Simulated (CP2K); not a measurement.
**C3H8BN (SMILES B/C=C(\C)N): PM6**

Aim: the energy difference between two shapes of C3H8BN at PM6, from 2 runs. 

The results are computed with CP2K 2026.2.

3 further runs of the same task are left out: 1 that didn't finish, 2 set aside as unsound or not needed.

### Step 1. The structure to begin with

C3H8BN has 13 atoms, charge 0, and is taken as a singlet. As SMILES, `B/C=C(\C)N`. The shape comes from a force field and isn't a relaxed structure. This is one conformer, not always the lowest.

Bond lengths: B1–C2 1.517 Å, C2–C3 1.327 Å, C3–C4 1.506 Å, C3–N5 1.462 Å, B1–H6 1.199 Å, B1–H7 1.209 Å, C2–H8 1.073 Å, C4–H9 1.153 Å, C4–H10 1.033 Å, C4–H11 1.138 Å, N5–H12 1.072 Å, N5–H13 1.009 Å. Some angles: B1–C2–C3 123.9°, C2–C3–C4 127.4°, C2–C3–N5 118.6°, C4–C3–N5 114.0°, B1–C2–H8 118.1°, C3–C2–H8 118.0°, C2–B1–H6 122.1°, C2–B1–H7 122.1°, C3–C4–H9 105.0°, C3–C4–H10 114.9°.

### Step 2. Energy and gradient at PM6

File job.inp:

```
&FORCE_EVAL
    METHOD QS
    &DFT
        &QS
            METHOD PM6
            EPS_DEFAULT 1.0E-10
            &SE
                &COULOMB
                    CUTOFF [angstrom] 50
                    RC_RANGE [angstrom] 0
                &END
                &EXCHANGE
                    CUTOFF [angstrom] 50
                    RC_RANGE [angstrom] 0
                &END
            &END
        &END
        &POISSON
            PERIODIC NONE
            POISSON_SOLVER ANALYTIC
        &END
        &SCF
            SCF_GUESS ATOMIC
            EPS_SCF 1.0E-06
            MAX_SCF 100
            ADDED_MOS 8
            &DIAGONALIZATION
                ALGORITHM STANDARD
            &END
            &MIXING
                METHOD DIRECT_P_MIXING
                ALPHA 0.4
            &END
        &END
        &PRINT
            &MOMENTS
                PERIODIC F
                REFERENCE COM
                MAX_MOMENT 1
            &END
            &MO ON
                ENERGIES T
                OCCUPATION_NUMBERS T
                NDIGITS 6
                &EACH
                    QS_SCF 0
                &END
                ADD_LAST NUMERIC
            &END
            &HIRSHFELD OFF
            &END
        &END
    &END
    &SUBSYS
        &CELL
            ABC 17.6 14.2 15.8
            PERIODIC NONE
        &END
        &COORD
            SCALED T
            B    0.39680114   0.45321479   0.51170886
            C    0.47518182   0.44776408   0.55132278
            C    0.53868750   0.47209507   0.51164557
            C    0.54616477   0.51125000   0.42346835
            N    0.61110795   0.46017958   0.55570886
            H    0.34030682   0.43438380   0.55056329
            H    0.38663636   0.48549648   0.44183544
            H    0.47965909   0.42179930   0.61488608
            H    0.50910227   0.57820070   0.42318987
            H    0.60114773   0.52595423   0.40479747
            H    0.51689773   0.45825000   0.38043038
            H    0.61364773   0.43479225   0.61956962
            H    0.65969318   0.48060915   0.52727215
        &END
    &END
    &PRINT
        &FORCES ON
        &END
    &END
&END

&GLOBAL
    PROJECT job
    RUN_TYPE ENERGY_FORCE
    PRINT_LEVEL MEDIUM
&END
```

Run with:

```sh
$ OMP_NUM_THREADS=1 cp2k.psmp -i job.inp > job.out 2>&1
```

What it wrote:

```text
CP2K| version string:                                       CP2K version 2026.2
[...]
 GLOBAL| Method name                                                        CP2K
[...]
 GLOBAL| Run type                                                   ENERGY_FORCE
[...]
                             - Atoms:                                         13
[...]
                             - Spherical basis functions:                     28
[...]
 Number of electrons:                                                         28
[...]
     1 P_Mix/Diag. 0.40E+00    0.0     0.75967095       -17.8932363946 -1.79E+01
[...]
    17 DIIS/Diag.  0.30E-06    0.0     0.00000059       -26.0947525564 -1.63E-11
  *** SCF run converged in    17 steps ***
  Core-core repulsion energy [eV]:                           2036.32381776538773
  Core Hamiltonian energy [eV]:                             -1121.23592964074919
  Two-electron integral energy [eV]:                        -3250.32443315901673
  Electronic energy [eV]:                                   -2746.39814622025779
  Total energy [eV]:                                         -710.07432845486994
  Atomic reference energy [eV]:                               711.15950896946572
  Heat of formation [kcal/mol]:                                25.02485914579682
[...]
 SE_DIPOLE| Moment [Debye]         -3.00469311      -0.60616367       0.44559584
 SE_DIPOLE| Derivative [a.u.]       0.00000000       0.00000000       0.00000000
 ENERGY| Total FORCE_EVAL ( QS ) energy [hartree]            -26.094752556431168
 FORCES| Atomic forces [hartree/bohr]
 FORCES|   Atom     x               y               z               |f|
 FORCES|      1 -1.20337604E-02  1.23218160E-02 -6.83383370E-03   1.85294312E-02
 FORCES|      2 -2.78105815E-02 -9.27210585E-03  9.51997399E-03   3.08225615E-02
 FORCES|      3  7.20472329E-02  2.98238688E-03  6.54151698E-03   7.24050402E-02
 FORCES|      4 -5.30081926E-02 -5.21225217E-03  1.87038261E-02   5.64523619E-02
 FORCES|      5 -3.15882388E-02 -2.37508987E-03 -4.30613699E-04   3.16803301E-02
 FORCES|      6  1.04510109E-02 -2.34240653E-03 -1.20755737E-03   1.07781581E-02
 FORCES|      7  6.68538781E-03 -7.18349078E-03  1.03048100E-02   1.42297596E-02
 FORCES|      8 -6.82748021E-03 -3.87819654E-03  8.35888905E-03   1.14684751E-02
 FORCES|      9  1.48584027E-02 -1.60684304E-02 -6.55718716E-03   2.28465159E-02
 FORCES|     10  2.45391517E-02  6.29207262E-03 -1.26867237E-02   2.83321920E-02
 FORCES|     11  1.05417420E-02  1.39112755E-02  3.28075194E-03   1.77599336E-02
 FORCES|     12 -3.42836254E-03  1.31923221E-02 -3.52747267E-02   3.78166283E-02
 FORCES|     13 -4.42631195E-03 -2.36790088E-03  6.28087420E-03   8.04043362E-03
[...]
```

Run time: 1.1 s. Hardware: 1 thread of Intel Xeon 6975P-C (Granite Rapids), shared host; peak memory 0.19 GiB.

### Step 3. The distorted shape, same level

File mol.inp:

```
&FORCE_EVAL
  METHOD QS
  &DFT
    CHARGE 0
    MULTIPLICITY 1
    &QS
      METHOD PM6
      EPS_DEFAULT 1.0E-10
      &SE
        &COULOMB
          CUTOFF [angstrom] 50
          RC_RANGE [angstrom] 0
        &END
        &EXCHANGE
          CUTOFF [angstrom] 50
          RC_RANGE [angstrom] 0
        &END
      &END
    &END
    &POISSON
      PERIODIC NONE
      POISSON_SOLVER ANALYTIC
    &END
    ! SCF settings
    &SCF
      SCF_GUESS ATOMIC
      EPS_SCF 1.0E-06
      MAX_SCF 100
      ADDED_MOS 8
      &DIAGONALIZATION
        ALGORITHM STANDARD
      &END
      &MIXING
        METHOD DIRECT_P_MIXING
        ALPHA 0.4
      &END
    &END
    ! extra output
    &PRINT
      &MOMENTS
        PERIODIC F
        REFERENCE COM
        MAX_MOMENT 1
      &END
      &MO ON
        ENERGIES T
        OCCUPATION_NUMBERS T
        NDIGITS 6
        &EACH
          QS_SCF 0
        &END
        ADD_LAST NUMERIC
      &END
      &HIRSHFELD OFF
      &END
    &END
  &END
  &SUBSYS
    &CELL
      ABC [angstrom] 17.6 14.2 15.7
      PERIODIC NONE
    &END
    &COORD
      SCALED T
      B    0.39728455   0.45080669   0.51065901
      C    0.47537506   0.44757465   0.55117774
      C    0.53952722   0.47268937   0.51464156
      C    0.54726949   0.50783887   0.42194449
      N    0.61330892   0.46078542   0.55619500
      H    0.33973744   0.43104423   0.55046239
      H    0.38680773   0.48467458   0.44174666
      H    0.47938443   0.42233592   0.61552506
      H    0.50770455   0.57766408   0.42195984
      H    0.60403432   0.52613099   0.40370303
      H    0.51563756   0.45910176   0.38083812
      H    0.61378665   0.43478430   0.61916188
      H    0.66026256   0.47953394   0.52594997
    &END
  &END
  &PRINT
    &FORCES ON
    &END
  &END
&END
&GLOBAL
  PROJECT_NAME mol
  RUN_TYPE ENERGY_FORCE
  PRINT_LEVEL MEDIUM
&END
```

Run with:

```sh
$ OMP_NUM_THREADS=1 cp2k.psmp mol.inp > mol.out
```

What it wrote:

```text
CP2K| version string:                                       CP2K version 2026.2
[...]
 GLOBAL| Method name                                                        CP2K
[...]
 GLOBAL| Run type                                                   ENERGY_FORCE
[...]
                             - Atoms:                                         13
[...]
                             - Spherical basis functions:                     28
[...]
 Number of electrons:                                                         28
[...]
     1 P_Mix/Diag. 0.40E+00    0.0     0.75678601       -17.9132539136 -1.79E+01
[...]
    17 DIIS/Diag.  0.27E-06    0.0     0.00000053       -26.0888088434 -1.41E-11
  *** SCF run converged in    17 steps ***
  Core-core repulsion energy [eV]:                           2030.18831211783890
  Core Hamiltonian energy [eV]:                             -1120.51314980978646
  Two-electron integral energy [eV]:                        -3239.17550820976930
  Electronic energy [eV]:                                   -2740.10090391467065
  Total energy [eV]:                                         -709.91259179683220
  Atomic reference energy [eV]:                               711.15950896946572
  Heat of formation [kcal/mol]:                                28.75459538015306
[...]
 SE_DIPOLE| Moment [Debye]         -2.82893968      -0.70999154       0.28381457
 SE_DIPOLE| Derivative [a.u.]       0.00000000       0.00000000       0.00000000
 ENERGY| Total FORCE_EVAL ( QS ) energy [hartree]            -26.088808843355231
 FORCES| Atomic forces [hartree/bohr]
 FORCES|   Atom     x               y               z               |f|
 FORCES|      1 -2.26147351E-02  1.15737421E-02  3.56903946E-03   2.56537676E-02
 FORCES|      2 -3.19714920E-02 -1.24552995E-02  2.21384392E-02   4.08340700E-02
 FORCES|      3  8.88464404E-02  6.80704838E-03 -3.75159900E-02   9.66823427E-02
 FORCES|      4 -4.72731231E-02  3.06781504E-02  4.17996537E-02   7.01648639E-02
 FORCES|      5 -5.59241348E-02 -2.65224266E-03  2.67250418E-03   5.60507406E-02
 FORCES|      6  2.07388624E-02 -7.67865771E-04 -7.49765425E-03   2.20659206E-02
 FORCES|      7  5.97333609E-03 -6.23832780E-03  4.84501261E-03   9.90311188E-03
 FORCES|      8 -8.70569801E-03 -4.69098162E-03  9.80953461E-03   1.39291585E-02
 FORCES|      9  2.91016419E-02 -3.28851712E-02 -5.68265207E-03   4.42790310E-02
 FORCES|     10  2.71579349E-03 -1.52403453E-03 -6.82598533E-03   7.50281889E-03
 FORCES|     11  9.44262057E-03  1.13967412E-03 -4.35184748E-03   1.04594702E-02
 FORCES|     12  5.06768426E-03  1.13334581E-02 -2.68726575E-02   2.96018313E-02
 FORCES|     13  4.60280385E-03 -3.18149979E-04  3.91260284E-03   6.04942011E-03
[...]
```

Wall time 0.88 s (1 thread of Intel Xeon 6975P-C (Granite Rapids), shared host); peak memory 0.19 GiB.

### Step 4. What came out

Level: PM6.

| quantity | value |
| --- | --- |
| first shape: total energy | -26.09475 Eh |
| first shape: dipole moment | 3.10 D |
| first shape: HOMO energy | -8.87 eV |
| first shape: LUMO energy | 0.14 eV |
| first shape: HOMO–LUMO gap | 9.02 eV |
| first shape: heat of formation at this unrelaxed shape | 25.0 kcal/mol |
| first shape: largest force on an atom | 3.723 eV/Å |
| distorted shape: total energy | -26.08881 Eh |
| distorted shape: dipole moment | 2.93 D |
| distorted shape: HOMO energy | -8.94 eV |
| distorted shape: LUMO energy | 0.12 eV |
| distorted shape: HOMO–LUMO gap | 9.06 eV |
| distorted shape: heat of formation at this unrelaxed shape | 28.8 kcal/mol |
| distorted shape: largest force on an atom | 4.972 eV/Å |
| energy change with the atoms displaced | 0.162 eV |

**Reading.** With the atoms displaced the energy rises by 0.16 eV (15.6 kJ/mol). The first shape isn't relaxed at this level, so the change isn't measured from a minimum. The largest force (first shape) is 3.72 eV/Å: the shape isn't a stationary point for this species at this level.
